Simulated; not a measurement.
# HfB: what a guessed cell relaxes into, part 2 of 2

The task: take a trial cell of HfB to zero force and stress.

DFT PBE, scalar-relativistic, plane waves, PAW.

## 4. Full relaxation

The end of the coarse run is made exact in the group found at a tolerance of 0.06 Å and reduced to its primitive cell.

File input.yaml:

```yaml
crystal:
  lattice:
    - [4.7208283516, 0.0, 0.0]
    - [-2.3604141758, 4.0883572794, 0.0]
    - [0.0, 0.0, 4.6798792673]
  atoms:
    - { symbol: Hf, position: [0.3333333333, 0.6666666667, 0.0] }
    - { symbol: Hf, position: [0.6666666667, 0.3333333333, 0.0] }
    - { symbol: B, position: [0.3333333333, 0.6666666667, 0.5] }
    - { symbol: B, position: [0.6666666667, 0.3333333333, 0.5] }
basis:
  ecutwfc: 420
kpoints:
  mp_grid: { grid: [12, 12, 10] }
hamiltonian:
  xc: pbe
scf:
  occupations: { method: gaussian, width: 0.1 }
output:
  forces: true
  stress: true
  eigenvalues: true
relax:
  adjacent_minimum: "off"
  f_tol: 0.01
  max_steps: 80
  cell: { stress_tol: 0.05 }
```

Launch:

```
$ dft run input.yaml --threads 1 --pin off --max-ram 2560MiB --backend cpu --events-out ev --progress --plain --runs-dir out
```

Log, cut to the lines that bear on the results:

```text
Warning: RAYON_NUM_THREADS=1 ignored (pool sized by the plan → 1); use --threads N
[...]
Pseudopotentials: kind: paw
Pseudopotential: Hf, paw, valence charge 26, recommended cutoff 420 eV (normal), Hf.paw
Pseudopotential: B, paw, valence charge 3, recommended cutoff 420 eV (normal), B.paw
Functional definition: PBE
[...]
Crystal: 4 atoms, lattice volume = 90.324 Å³
Basis set: ecut = 420 eV, 1773 PW (Γ), exchange–correlation on 64×64×64 points (8 copies of the dense FFT grid, shifted against one another)
Bands: 35, of which v1, the nominal top of the filled ones, is band 29 counted from 1 (28 counted from 0)
Symmetry: 24 space group operations
Space group: P6/mmm (ITA 191), of the structure as read, at distance tolerance 4.5e-5 Å
k-points: 114 of 1440
[...]
SCF iter   1: F=—  HF=-31745.811508 eV  |F-HF|=—  |Δ(HF+E_count)|=         —  Δρ=6.52e-3  dr2=5.28e-2  ethr=1.77e-3  ⟨swp⟩=4.8  Hψ=13383  notcnv=0
[...]
--- Stress (GPa, compression-positive) ---
        0.022420       0.000000       0.000000
        0.000000       0.022420      -0.000000
        0.000000      -0.000000       0.019066
  P = ⅓ Tr σ = 0.0213 GPa (0.213 kbar)
--- Band table (eV; the first three rows and the last of 114) ---
[...]
--- Relaxed structure (3 steps of the walk, 3 accepted, 1 SCFs on fresh bases) ---
  F+E_penalty+E_count = -31745.80766050 eV   max|allowed force component| = 3.007e-16 eV/Å   (the final SCF, on the basis selected at the relaxed cell)
  cell:  # Å, volume = 90.0970 Å³
    - [4.707533113230334, 0.0, 0.0]
    - [-2.353766556615167, 4.076843265213915, -8.774561683479167e-35]
    - [3.348034960081302e-35, -1.0044104880243908e-34, 4.694540442772253]
  atoms:
    - { symbol: Hf, position: [0.33333333333333337, 0.6666666666666667, -1.8004617267734354e-34] }
    - { symbol: Hf, position: [0.6666666666666666, 0.33333333333333337, -6.344484180058772e-35] }
    - { symbol: B, position: [0.33333333333333337, 0.6666666666666667, 0.5] }
    - { symbol: B, position: [0.6666666666666666, 0.33333333333333337, 0.5] }
```

It took 55 s on 1 thread of Intel Xeon Platinum 8488C (Sapphire Rapids), shared host; peak memory 0.58 GiB.

Relaxation path:

```
step  energy from step 1 (eV/cell)  largest force component (eV/Å)  pressure (GPa)  volume (Å³)
   1                        0.0000                          0.0000            0.18        90.32
   2                       -0.0009                          0.0000           -0.11        90.33
   3                       -0.0010                          0.0000            0.02        90.10
   4                       -0.0010                          0.0000            0.02        90.10
```

Step 1 is the start. Step 4 repeats the geometry before it on a plane-wave basis chosen anew for that cell, so its energy need not be comparable with the rows above.

|  | before | after | change |
| --- | --- | --- | --- |
| a (Å) | 4.721 | 4.708 | -0.3 % |
| b (Å) | 4.721 | 4.708 | -0.3 % |
| c (Å) | 4.680 | 4.695 | +0.3 % |
| volume (Å³/atom) | 22.58 | 22.52 | -0.3 % |
| shortest distance (Å) | 2.340 | 2.347 | +0.3 % |
| space group (0.01 Å) | P6/mmm | P6/mmm | same |

The run keeps the 24 symmetry operations of the start, so it could not have lowered the symmetry.

## 5. Variant: occupations.width 0.15, chi_scale 0.0

input.yaml, as its differences from that of step 4:

```diff
@@ -17,7 +17,8 @@
 scf:
-  occupations: { method: gaussian, width: 0.1 }
+  occupations: { method: gaussian, width: 0.15 }
+  initial_density: { chi_scale: 0.0 }
 output:
   forces: true
+  eigenvalues: true
   stress: true
-  eigenvalues: true
 relax:
```

Launch:

```
$ dft run input.yaml --threads 1 --pin off --max-ram 2560MiB --backend cpu --events-out ev --progress --plain --runs-dir out
```

Log, cut to the lines that bear on the results:

```text
Warning: RAYON_NUM_THREADS=1 ignored (pool sized by the plan → 1); use --threads N
[...]
[... 4 set-up lines as earlier in the session ...]
[...]
Crystal: 4 atoms, lattice volume = 90.324 Å³
Basis set: ecut = 420 eV, 1773 PW (Γ), exchange–correlation on 64×64×64 points (8 copies of the dense FFT grid, shifted against one another)
Bands: 35, of which v1, the nominal top of the filled ones, is band 29 counted from 1 (28 counted from 0)
[... 2 set-up lines as earlier in the session ...]
k-points: 114 of 1440
[...]
SCF iter   1: F=—  HF=-31746.482749 eV  |F-HF|=—  |Δ(HF+E_count)|=         —  Δρ=4.90e-2  dr2=3.39e0  ethr=3.10e-3  ⟨swp⟩=4.1  Hψ=12635  notcnv=0
[...]
        0.018467      -0.000000       0.000000
        0.000000       0.018467       0.000000
        0.000000       0.000000       0.010007
  P = ⅓ Tr σ = 0.0156 GPa (0.156 kbar)
--- Band table (eV; the first three rows and the last of 114) ---
[...]
--- Relaxed structure (3 steps of the walk, 3 accepted, 1 SCFs on fresh bases) ---
  F+E_penalty+E_count = -31745.82434203 eV   max|allowed force component| = 2.244e-16 eV/Å   (the final SCF, on the basis selected at the relaxed cell)
  cell:  # Å, volume = 90.1690 Å³
    - [4.7093272859605895, 0.0, -1.3509321466607127e-34]
    - [-2.3546636429802947, 4.078397064377094, 3.829806838810508e-35]
    - [-8.370087400203256e-35, -3.348034960081302e-35, 4.694710780756238]
  atoms:
    - { symbol: Hf, position: [0.33333333333333326, 0.6666666666666665, 1.1788737496730824e-35] }
    - { symbol: Hf, position: [0.6666666666666666, 0.33333333333333326, 1.9505002040045547e-35] }
    - { symbol: B, position: [0.33333333333333326, 0.6666666666666665, 0.49999999999999994] }
    - { symbol: B, position: [0.6666666666666666, 0.33333333333333326, 0.49999999999999994] }
```

It took 63 s on 1 thread of Intel Xeon Platinum 8488C (Sapphire Rapids), shared host; peak memory 0.56 GiB.

```csv
run,ending,energy change,pressure (GPa),gap (eV),force (eV/Å),cycles,time
step 4,converged,0,0.0,0.00,0.00,-,55 s
variant,converged,-0.3 meV/atom (σ→0),0.0,0.00,0.00,-,63 s
```

Changing the smearing and start moves the energy by -0.3 meV/atom (σ→0 values), and the final volume goes from 90.10 to 90.17 Å³.

## 6. Results

The summary covers parts 1 to 2. Changes of volume or cell count from the first structure of part 1.

| quantity | value |
| --- | --- |
| symmetry at the end (tolerance 0.05 Å) | space group P6/mmm (No. 191) |
| conventional cell | a = 4.708 Å, b = 4.708 Å, c = 4.695 Å, α = 90.00°, β = 90.00°, γ = 120.00° |
| volume | 22.52 Å³/atom |
| energy over the elements | +2.19 eV/atom |
| gap on the mesh | none (metal) |

What this shows: The symmetry goes from space group P6mm (No. 183) to space group P6/mmm (No. 191), and the volume per atom grows by 57.5 % from the first guess. With a positive formation energy it can't be a ground state. No finished test with a distortion of lower symmetry is shown, so the end may be a saddle point. Spin-orbit coupling is left out for Hf.
